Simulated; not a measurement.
**A Ti vacancy in rutile TiO2, 71 atoms, charge −4**

Aim: the barrier for an atom's jump, from a relaxed start and a climbing-image band; single points by other levels frame it (PBEsol and HSE06).

Program: an electronic-structure code, PAW, plane waves. These are calculated values, not measurements.

### Step 1. The starting cell

71 atoms (23 Ti, 48 O); a = 9.183 Å, b = 9.183 Å, c = 8.817 Å, α = 90.00°, β = 90.00°, γ = 90.00°. All atoms were shaken off their sites by about 0.02 Å along each axis; atoms next to an added one may be pushed further to make room. Defect site 1: (0.500, 0.500, 0.333).

The runs, in order: (2) PBEsol relaxation at the single k point (¼, ¼, ¼), on 1 × NVIDIA H100 80GB HBM3 with 4 threads of AMD EPYC 7R13; (3) HSE06 single point at the single k point (¼, ¼, ¼), on 1 × NVIDIA H100 80GB HBM3 with 4 threads of AMD EPYC 7R13; (4) PBEsol band at the single k point (¼, ¼, ¼), on 1 × NVIDIA H100 80GB HBM3 with 4 threads of AMD EPYC 7R13; (5) HSE06 single point at the single k point (¼, ¼, ¼), on 1 × NVIDIA H100 80GB HBM3 with 4 threads of AMD EPYC 7R13.

### Step 2. Relaxation of the positions (PBEsol)

Contents of in.yaml:

```yaml
crystal:
  lattice:
    - [9.182828, 0.000000, 0.000000]
    - [0.000000, 9.182828, 0.000000]
    - [0.000000, 0.000000, 8.816612]
  atoms:
    - { symbol: Ti, position: [0.000542, 0.997418, 0.002305] }
    - { symbol: Ti, position: [0.998496, 0.001598, 0.333898] }
    - { symbol: Ti, position: [0.998336, 0.001741, 0.667415] }
    - { symbol: Ti, position: [0.000830, 0.498983, 0.002392] }
    - { symbol: Ti, position: [0.999443, 0.501594, 0.331221] }
    - { symbol: Ti, position: [0.003251, 0.498448, 0.666576] }
    - { symbol: Ti, position: [0.500119, 0.002574, 0.001027] }
    - { symbol: Ti, position: [0.505186, 0.999672, 0.330958] }
    - { symbol: Ti, position: [0.500691, 0.997420, 0.666528] }
    - { symbol: Ti, position: [0.497687, 0.502211, 0.995878] }
    - { symbol: Ti, position: [0.498632, 0.501346, 0.668538] }
    - { symbol: Ti, position: [0.252046, 0.249699, 0.170674] }
    - { symbol: Ti, position: [0.253067, 0.255768, 0.498430] }
    - { symbol: Ti, position: [0.250547, 0.248837, 0.831367] }
    - { symbol: Ti, position: [0.245658, 0.745523, 0.162912] }
    - { symbol: Ti, position: [0.248226, 0.756802, 0.497346] }
    - { symbol: Ti, position: [0.248942, 0.746629, 0.833240] }
    - { symbol: Ti, position: [0.750337, 0.246144, 0.167836] }
    - { symbol: Ti, position: [0.750588, 0.251583, 0.502219] }
    - { symbol: Ti, position: [0.754772, 0.248647, 0.837586] }
    - { symbol: Ti, position: [0.750296, 0.749926, 0.163124] }
    - { symbol: Ti, position: [0.748593, 0.748343, 0.501513] }
    - { symbol: Ti, position: [0.752280, 0.752702, 0.833638] }
    - { symbol: O, position: [0.150241, 0.150651, 0.002130] }
    - { symbol: O, position: [0.149456, 0.151511, 0.336125] }
    - { symbol: O, position: [0.153245, 0.152534, 0.665749] }
    - { symbol: O, position: [0.148850, 0.650678, 0.000392] }
    - { symbol: O, position: [0.155311, 0.651348, 0.335841] }
    - { symbol: O, position: [0.154348, 0.651625, 0.669787] }
    - { symbol: O, position: [0.653758, 0.154072, 0.995460] }
    - { symbol: O, position: [0.649833, 0.150559, 0.333382] }
    - { symbol: O, position: [0.652719, 0.152770, 0.663783] }
    - { symbol: O, position: [0.650872, 0.653440, 0.002663] }
    - { symbol: O, position: [0.649586, 0.649533, 0.332334] }
    - { symbol: O, position: [0.651373, 0.648564, 0.665725] }
    - { symbol: O, position: [0.346103, 0.350059, 0.998059] }
    - { symbol: O, position: [0.345930, 0.347198, 0.332118] }
    - { symbol: O, position: [0.343607, 0.347959, 0.664467] }
    - { symbol: O, position: [0.345069, 0.846200, 0.999015] }
    - { symbol: O, position: [0.347821, 0.848574, 0.331069] }
    - { symbol: O, position: [0.346343, 0.848847, 0.667271] }
    - { symbol: O, position: [0.847843, 0.347159, 0.999769] }
    - { symbol: O, position: [0.848482, 0.347554, 0.335517] }
    - { symbol: O, position: [0.845609, 0.346461, 0.669207] }
    - { symbol: O, position: [0.848576, 0.849042, 0.002762] }
    - { symbol: O, position: [0.850015, 0.845866, 0.336612] }
    - { symbol: O, position: [0.844407, 0.849711, 0.670956] }
    - { symbol: O, position: [0.093872, 0.404085, 0.169092] }
    - { symbol: O, position: [0.099270, 0.399927, 0.501596] }
    - { symbol: O, position: [0.101430, 0.400944, 0.836235] }
    - { symbol: O, position: [0.098758, 0.900074, 0.169127] }
    - { symbol: O, position: [0.098120, 0.903568, 0.498775] }
    - { symbol: O, position: [0.097778, 0.901666, 0.835052] }
    - { symbol: O, position: [0.602008, 0.403919, 0.165280] }
    - { symbol: O, position: [0.599648, 0.402249, 0.498064] }
    - { symbol: O, position: [0.596657, 0.402493, 0.832560] }
    - { symbol: O, position: [0.596613, 0.903423, 0.167135] }
    - { symbol: O, position: [0.598219, 0.899939, 0.503867] }
    - { symbol: O, position: [0.598747, 0.900096, 0.834847] }
    - { symbol: O, position: [0.404120, 0.095892, 0.172251] }
    - { symbol: O, position: [0.400654, 0.097356, 0.500926] }
    - { symbol: O, position: [0.402543, 0.097435, 0.833911] }
    - { symbol: O, position: [0.402866, 0.594899, 0.168363] }
    - { symbol: O, position: [0.398087, 0.595858, 0.500075] }
    - { symbol: O, position: [0.403943, 0.599900, 0.830126] }
    - { symbol: O, position: [0.903883, 0.100067, 0.167439] }
    - { symbol: O, position: [0.901225, 0.098958, 0.499852] }
    - { symbol: O, position: [0.902329, 0.099174, 0.831916] }
    - { symbol: O, position: [0.899584, 0.596281, 0.166519] }
    - { symbol: O, position: [0.902910, 0.595383, 0.499404] }
    - { symbol: O, position: [0.900462, 0.596718, 0.832290] }
  symmetry: { detect: false }
kpoints:
  mp_grid: { grid: [1, 1, 1], shift: [0.25, 0.25, 0.25] }
hamiltonian:
  xc: pbesol
total_charge: -4
scf:
  occupations: { method: fermi_dirac, width: 0.01 }
relax:
  f_tol: 0.03
  max_steps: 80
  escape_saddle: false
  adjacent_minimum: "off"
output:
  forces: true
  eigenvalues: true
  populations: true
  charged_corrections: { epsilon: 100 }
```

Started as:

```
$ dft run in.yaml --threads 4 --pin off --max-ram 42750MiB --runs-dir r --events-out ev --progress --plain --backend cuda --devices 0, --max-vram 37GiB
```

What it wrote:

```text
Pseudopotentials: kind: paw
Functional definition: PBEsol
  exchange = pbesol_x
  correlation = pbesol_c
Crystal: 71 atoms, lattice volume = 743.455 Å³
Basis set: ecut = 420 eV, 14577 PW (Γ), exchange–correlation on 128×128×120 points (8 copies of the dense FFT grid, shifted against one another)
Bands: 355, of which v1, the nominal top of the filled ones, is band 284 counted from 1 (283 counted from 0)
Symmetry: 1 space group operations
k-points: 1
Non-local potential: Ti, projectors of the file, l = 0: 3, l = 1: 2, l = 2: 3, l = 3: 1
Non-local potential: O, projectors of the file, l = 0: 2, l = 1: 2, l = 2: 1
PAW form: soft (Blöchl's): semilocal exchange-correlation on the pseudo side does not see the compensation charge
PAW frozen core: Ti, regenerated for the run's functional, and the local potential with it (the file was generated under x = pbe(κ = 0.804, μ = 0.2195149727645171), c = pbe(β = 0.06672455060314922))
PAW frozen core: O, regenerated for the run's functional, and the local potential with it (the file was generated under x = pbe(κ = 0.804, μ = 0.2195149727645171), c = pbe(β = 0.06672455060314922))
PAW one-centre angular grid: Ti, 590 points (default); XC on 64 Gauss nodes
PAW one-centre angular grid: O, 110 points (default); XC on 64 Gauss nodes
Initial density: superposition of atomic densities (neutral atoms scaled as one to the charged cell's electrons: chi_scale 0, normalization atom), corrected by the library's trained network
Initial wavefunctions: pseudopotential atomic-orbital guess
Functional: x = pbesol(κ = 0.804, μ = 0.12345679012345678), c = pbesol(β = 0.046)
SCF iter   1: F=—  HF=-83870.740711 eV  |F-HF|=—  |Δ(HF+E_count)|=         —  Δρ=3.05e-2  dr2=1.05e1  ethr=1.77e-3  ⟨swp⟩=5.0  Hψ=1295  notcnv=0  defer=20
preconditioner: auto → Resta (q_TF=auto, 2.609 Å⁻¹)  ε∞=8.7  [insulator: Δε(μ)=1.954 eV  Ē_g=9.594 eV  σ=0.010 eV  W_gap=1.00  n_scr=234 (ndim 8)  ℏωp=26.7 eV  f_vac=0.019  D(μ)=0.00/eV (n_scr^D=0)  ε∞_Penn≈8.7]
SCF iter   2: F=—  HF=-83868.905332 eV  |F-HF|=—  |Δ(HF+E_count)|=    1.84e0  Δρ=1.74e-2  dr2=1.83e0  ethr=1.77e-3  ⟨swp⟩=2.0  Hψ=561  notcnv=0  defer=65
SCF iter   3: F=—  HF=-83868.640404 eV  |F-HF|=—  |Δ(HF+E_count)|=   2.65e-1  Δρ=7.32e-3  dr2=1.08e0  ethr=3.23e-4  ⟨swp⟩=2.0  Hψ=565  notcnv=0  defer=65
SCF iter   4: F=—  HF=-83868.502890 eV  |F-HF|=—  |Δ(HF+E_count)|=   1.38e-1  Δρ=3.34e-3  dr2=8.92e-2  ethr=1.89e-4  ⟨swp⟩=2.0  Hψ=353  notcnv=0  defer=65
SCF iter   5: F=—  HF=-83868.487852 eV  |F-HF|=—  |Δ(HF+E_count)|=   1.50e-2  Δρ=1.89e-3  dr2=3.48e-2  ethr=1.57e-5  ⟨swp⟩=2.0  Hψ=564  notcnv=0  defer=65
SCF iter   6: F=—  HF=-83868.487885 eV  |F-HF|=—  |Δ(HF+E_count)|=   3.33e-5  Δρ=6.74e-4  dr2=4.48e-3  ethr=6.13e-6  ⟨swp⟩=2.0  Hψ=438  notcnv=0  defer=65
SCF iter   7: F=—  HF=-83868.487465 eV  |F-HF|=—  |Δ(HF+E_count)|=   4.21e-4  Δρ=3.85e-4  dr2=1.24e-3  ethr=7.89e-7  ⟨swp⟩=2.0  Hψ=445  notcnv=0  defer=65
SCF iter   8: F=—  HF=-83868.487718 eV  |F-HF|=—  |Δ(HF+E_count)|=   2.53e-4  Δρ=2.60e-4  dr2=5.64e-4  ethr=2.19e-7  ⟨swp⟩=2.0  Hψ=441  notcnv=0  defer=65
SCF iter   9: F=—  HF=-83868.487753 eV  |F-HF|=—  |Δ(HF+E_count)|=   3.49e-5  Δρ=9.62e-5  dr2=7.61e-5  ethr=9.92e-8  ⟨swp⟩=2.0  Hψ=439  notcnv=0  defer=65
SCF iter  10: F=-83868.487770 eV  HF=-83868.487767 eV  |F-HF|=3.43e-6  |Δ(HF+E_count)|=   1.41e-5  Δρ=3.99e-5  dr2=1.51e-5  ethr=3.96e-9  ⟨swp⟩=10.0  Hψ=1618  notcnv=0
SCF 1 converged in 10 iterations: F = -83868.487770 eV  dr2 = 1.51e-5
relax step   1: F+E_penalty+E_count = -83868.48777020 eV  Δ(F+E_penalty+E_count) = +0.000e0 eV  max|allowed force component| = 5.571e0 eV/Å  Δτ_max = 0.0000 Å  (10 SCF iters, dr2 threshold 2.25e-5 eV, accepted)
[... 12 lines left out ...]
relax step   2: F+E_penalty+E_count = -83872.19375200 eV  Δ(F+E_penalty+E_count) = -3.706e0 eV  max|allowed force component| = 2.745e0 eV/Å  Δτ_max = 0.1885 Å  (7 SCF iters, dr2 threshold 1.00e-4 eV, accepted)
[... 1 line left out ...]
relax step   3: F+E_penalty+E_count = -83872.59513358 eV  Δ(F+E_penalty+E_count) = -4.014e-1 eV  max|allowed force component| = 1.613e0 eV/Å  Δτ_max = 0.2000 Å  (8 SCF iters, dr2 threshold 1.00e-4 eV, accepted)
[... 1 line left out ...]
relax step   4: F+E_penalty+E_count = -83873.07875369 eV  Δ(F+E_penalty+E_count) = -4.836e-1 eV  max|allowed force component| = 7.466e-1 eV/Å  Δτ_max = 0.1867 Å  (7 SCF iters, dr2 threshold 1.00e-4 eV, accepted)
[... 1 line left out ...]
relax step   5: F+E_penalty+E_count = -83873.14206772 eV  Δ(F+E_penalty+E_count) = -6.331e-2 eV  max|allowed force component| = 1.208e-1 eV/Å  Δτ_max = 0.0936 Å  (6 SCF iters, dr2 threshold 1.00e-4 eV, accepted)
[... 10 lines left out ...]
relax step   6: F+E_penalty+E_count = -83873.15106048 eV  Δ(F+E_penalty+E_count) = -8.993e-3 eV  max|allowed force component| = 3.366e-2 eV/Å  Δτ_max = 0.0505 Å  (8 SCF iters, dr2 threshold 9.11e-7 eV, accepted)
[... 10 lines left out ...]
relax step   7: F+E_penalty+E_count = -83873.15182377 eV  Δ(F+E_penalty+E_count) = -7.633e-4 eV  max|allowed force component| = 2.017e-2 eV/Å  Δτ_max = 0.0163 Å  (8 SCF iters, accepted)
SCF converged after 8 iterations
Free energy (F): -83873.151824 eV
Harris-Foulkes:  -83873.151824 eV  (|F-HF|=5.03e-9)
Internal energy: -83873.151824 eV  (E = F + TS)
E sigma→0 (E₀):  -83873.151824 eV
Fermi energy:    9.626953 eV
--- Per-component energies (eV) ---
  E_band       = -4625.416529
  E_kinetic    = 14742.256585
  E_local      = -37553.085358  (includes V_loc(G=0)·N_el)
  E_nonlocal   = 2419.643144
  E_hartree    = 14343.501504
  E_xc         = -5784.844129
  E_vxc        = -7366.721620  (∫ρ·V_xc dr)
  E_paw        = -30782.277150  (= ΣΔE_a)
  E_vpaw       = -5554.632977  (= ΣTr[D̂ρ^β])
  E_aug_tail   = 0.120276  (compensation charges beyond the density's cutoff)
  E_ewald      = -41263.366356
  E_core_change = 4.899659  (= ΣΔE_core)
  E_smearing   = -0.000000  (= −TS)
  E_closure    = -0.000000  (closes the sum)
  E_deformation_potential = -74.036676  (in the stress; not in F)
  Σ components = -83873.151824   (vs F -83873.151824, Δ=0.00e0)
--- Forces (eV/Å), atoms counted from 1 ---
  atom   1  Ti     0.00015097    -0.00341321     0.00063586
  atom   2  Ti    -0.00124193    -0.00317808     0.00548271
  atom   3  Ti     0.00226320    -0.00025451     0.00045902
  atom   4  Ti     0.00154041     0.00607876    -0.00847016
  atom   5  Ti    -0.00033901     0.00371157    -0.01205988
  atom   6  Ti    -0.00278739     0.00156488    -0.00743802
  atom   7  Ti    -0.00227918    -0.00238652    -0.00764940
  atom   8  Ti    -0.00351000    -0.00130119    -0.01225425
  atom   9  Ti    -0.00302176    -0.00246724    -0.00630306
  atom  10  Ti    -0.00821468     0.00135998    -0.00070265
  atom  11  Ti    -0.00057274     0.00805132    -0.00549224
  atom  12  Ti     0.00151313     0.00166907     0.00808969
  atom  13  Ti    -0.00216356    -0.00181172     0.00873190
  atom  14  Ti    -0.00653148    -0.00244526    -0.00557469
  atom  15  Ti    -0.00429975     0.00477447    -0.00518917
  atom  16  Ti    -0.00274877     0.00109311    -0.00096710
  atom  17  Ti    -0.00231821     0.00127657    -0.00997601
  atom  18  Ti     0.00232715    -0.00286321    -0.00233961
  atom  19  Ti     0.00087486    -0.00404410    -0.00297264
  atom  20  Ti    -0.00190798     0.00074732    -0.00824038
  atom  21  Ti     0.00137497     0.00100662     0.02017457
  atom  22  Ti     0.00215717     0.00226755     0.01780733
  atom  23  Ti    -0.00053187     0.00288471    -0.00110829
  atom  24  O      0.00347661     0.00433969     0.00251909
  atom  25  O      0.00232590     0.00099113     0.00577617
  atom  26  O     -0.00032954     0.00108892     0.00620570
  atom  27  O      0.00098763    -0.00227529     0.01392030
  atom  28  O     -0.00000758     0.00357019     0.00864302
  atom  29  O      0.00043442     0.00063218     0.01002203
  atom  30  O      0.00197163     0.00022040     0.01078752
  atom  31  O      0.00243287     0.00255936     0.01052174
  atom  32  O      0.00562254     0.00159813     0.01023509
  atom  33  O      0.00125802    -0.00062224     0.00033865
  atom  34  O      0.00078849     0.00196975    -0.00190321
  atom  35  O     -0.00375926    -0.00226140     0.00110408
  atom  36  O      0.00418145     0.00390549     0.00411595
  atom  37  O     -0.00209970    -0.00033352     0.00603374
  atom  38  O     -0.00375802    -0.00343039     0.00090155
  atom  39  O      0.00244285    -0.00026566     0.01339489
  atom  40  O     -0.00151027     0.00066045     0.00809382
  atom  41  O      0.00413955     0.00094459     0.00909614
  atom  42  O      0.00067384    -0.00277526     0.01068613
  atom  43  O     -0.00199945     0.00021098     0.00896583
  atom  44  O     -0.00136355    -0.00201164     0.01111572
  atom  45  O      0.00134757     0.00346083     0.00434505
  atom  46  O      0.00114114    -0.00071809    -0.00454327
  atom  47  O     -0.00342093    -0.00413498     0.00447010
  atom  48  O      0.00109434    -0.00088331    -0.00685247
  atom  49  O      0.00001542    -0.00162170    -0.00612225
  atom  50  O      0.00150689    -0.00088748    -0.00620927
  atom  51  O      0.00268670    -0.00284586    -0.00301046
  atom  52  O      0.00061388    -0.00395518    -0.00297257
  atom  53  O      0.00340856    -0.00268495    -0.00623911
  atom  54  O     -0.00078651     0.00163118    -0.00250215
  atom  55  O     -0.00029484     0.00007685    -0.00766589
  atom  56  O      0.00014588    -0.00068893     0.00374310
  atom  57  O     -0.00097893    -0.00191622    -0.00741301
  atom  58  O      0.00178689     0.00301692    -0.00705235
  atom  59  O      0.00059818    -0.00095226    -0.00706895
  atom  60  O     -0.00081370    -0.00017966    -0.00723793
  atom  61  O     -0.00134656    -0.00120327    -0.00694779
  atom  62  O      0.00017950    -0.00031128    -0.00516226
  atom  63  O      0.00581162    -0.00497820    -0.01095478
  atom  64  O      0.00309610    -0.00409195    -0.00013387
  atom  65  O      0.00426872    -0.00420081     0.00266336
  atom  66  O     -0.00343533     0.00297862    -0.00253161
  atom  67  O     -0.00431716     0.00184574    -0.00304440
  atom  68  O     -0.00210228     0.00238576    -0.00634764
  atom  69  O     -0.00067546    -0.00091194    -0.00702707
  atom  70  O      0.00392709     0.00092203    -0.00714882
  atom  71  O      0.00091206    -0.00020211    -0.00628088
  max |Σ_I F_I| component: 2.97e-5 eV/Å
--- Charged-cell corrections in eV (Makov–Payne, q = -4.000 e, ε = 100.000) ---
  F (periodic)     = -83873.151824  (uncorrected; the corrections below are reported, never added to it)
  E_corr1          = +0.360594  (monopole, q²α_M/2εL)
  F Makov-Payne    = -83872.791230  (F + E_corr1; no measured alignment; for a localised charge, not one spread in a band: unchecked)
--- Band table (eV) ---
  k-point 0: bands = [... 272 lower levels ..., "7.8165", "7.8738", "7.9015", "7.9969", "8.0163", "8.0314", "8.0829", "8.1135", "8.2149", "8.2499", "8.2754", "8.5921", "10.6618", "10.7243", "10.8796", "10.9833", "11.0143", "11.0471", "11.0517", "11.1363", "11.1463", "11.2104", "11.2239", "11.2559", ... 59 higher levels ...]
--- Relaxed structure (7 steps of the walk, 7 accepted, 0 SCFs on fresh bases) ---
  F+E_penalty+E_count = -83873.15182377 eV   max|allowed force component| = 2.017e-2 eV/Å
  atoms:
    - { symbol: Ti, position: [-0.00033534642017892967, 0.9995008634875063, -0.005210420603846124] }
    - { symbol: Ti, position: [0.9997939744773613, -0.00023987348012116232, 0.3276525494030076] }
[... 7 atoms left out ...]
    - { symbol: Ti, position: [0.49954421569978436, 0.4992355676140013, 1.0126358633343064] }
    - { symbol: Ti, position: [0.500219127142868, 0.4999988178309697, 0.6556385842025794] }
[... 16 atoms left out ...]
    - { symbol: O, position: [0.1505931062963474, 0.6518204599142547, 0.3337627757742031] }
[... 5 atoms left out ...]
    - { symbol: O, position: [0.6574131182613975, 0.6573326672743101, 0.3332694266917566] }
[... 2 atoms left out ...]
    - { symbol: O, position: [0.34234718658391616, 0.34224368550664586, 0.33377995712742353] }
[... 16 atoms left out ...]
    - { symbol: O, position: [0.6066649854929217, 0.39306211563118715, 0.14773787383318213] }
    - { symbol: O, position: [0.606718930787815, 0.39301478038139, 0.5205442807980495] }
[... 7 atoms left out ...]
    - { symbol: O, position: [0.39313713046344995, 0.60657874952965, 0.1477586612237743] }
    - { symbol: O, position: [0.3930971743629076, 0.6066889193903082, 0.520541941790445] }
[... 7 atoms left out; the next input holds them all, rounded ...]
--- Löwdin populations: 71 sites ---
  site symbol       q [e]
     0     Ti     10.7290
     1     Ti     10.7284
     2     Ti     10.7287
     3     Ti     10.7239
     4     Ti     10.7178
     5     Ti     10.7240
     6     Ti     10.7239
     7     Ti     10.7178
     8     Ti     10.7240
     9     Ti     10.7298
    10     Ti     10.7299
    11     Ti     10.7399
    12     Ti     10.7392
    13     Ti     10.7241
    14     Ti     10.7399
    15     Ti     10.7403
    16     Ti     10.7258
    17     Ti     10.7395
    18     Ti     10.7400
    19     Ti     10.7253
    20     Ti     10.7383
    21     Ti     10.7415
    22     Ti     10.7242
    23      O      6.6726
    24      O      6.6687
    25      O      6.6739
    26      O      6.6606
    27      O      6.6577
    28      O      6.6619
    29      O      6.6604
    30      O      6.6575
    31      O      6.6618
    32      O      6.6631
    33      O      6.5130
    34      O      6.6658
    35      O      6.6652
    36      O      6.5130
    37      O      6.6648
    38      O      6.6621
    39      O      6.6577
    40      O      6.6603
    41      O      6.6619
    42      O      6.6575
    43      O      6.6602
    44      O      6.6748
    45      O      6.6685
    46      O      6.6711
    47      O      6.6593
    48      O      6.6594
    49      O      6.6552
    50      O      6.6804
    51      O      6.6794
    52      O      6.6787
    53      O      6.5428
    54      O      6.5433
    55      O      6.6928
    56      O      6.6595
    57      O      6.6593
    58      O      6.6554
    59      O      6.6594
    60      O      6.6595
    61      O      6.6552
    62      O      6.5430
    63      O      6.5435
    64      O      6.6921
    65      O      6.6806
    66      O      6.6797
    67      O      6.6790
    68      O      6.6596
    69      O      6.6594
    70      O      6.6554
  spilling = 0.003590 (of n_electrons = 568.000000)
```

Run time: 12 s. Hardware: 1 × NVIDIA H100 80GB HBM3 with 4 threads of AMD EPYC 7R13, shared host; peak host memory 1.4 GiB.

The walk:

```csv
accepted step,energy change (eV),largest force component (eV/Å),SCF cycles
1,0.000,5.571,10
2,-3.706,2.745,7
3,-4.107,1.613,8
4,-4.591,0.747,7
5,-4.654,0.121,6
6,-4.663,0.034,8
7,-4.664,0.020,8
```

Largest shifts, less the median shift:

```csv
atom,shift (Å),dx,dy,dz
O63,0.228,-0.089,0.109,-0.180
O55,0.226,0.065,-0.083,0.200
O64,0.213,-0.045,0.101,0.182
O54,0.187,0.043,-0.098,-0.153
Ti10,0.153,0.017,-0.026,0.149
Ti16,0.135,0.062,-0.117,0.027
Ti20,0.114,-0.092,0.059,-0.034
Ti11,0.114,0.015,-0.011,-0.112
```

Distances from the vacant site:

```csv
atom,before (Å),after (Å),own shift (Å)
O34,1.942,2.044,0.102
O37,1.993,2.048,0.058
O63,1.916,2.144,0.229
O54,1.962,2.145,0.189
O64,1.952,2.156,0.211
O55,1.937,2.156,0.225
Ti10,2.975,2.827,0.151
Ti11,2.955,2.842,0.115
```

Spacing of the frontier levels at the single k point (¼, ¼, ¼): 2.07 eV (8.592 to 10.662 eV). This point lies off Γ, so the spacing can exceed the gap by much.

[end of part 1 of 4]
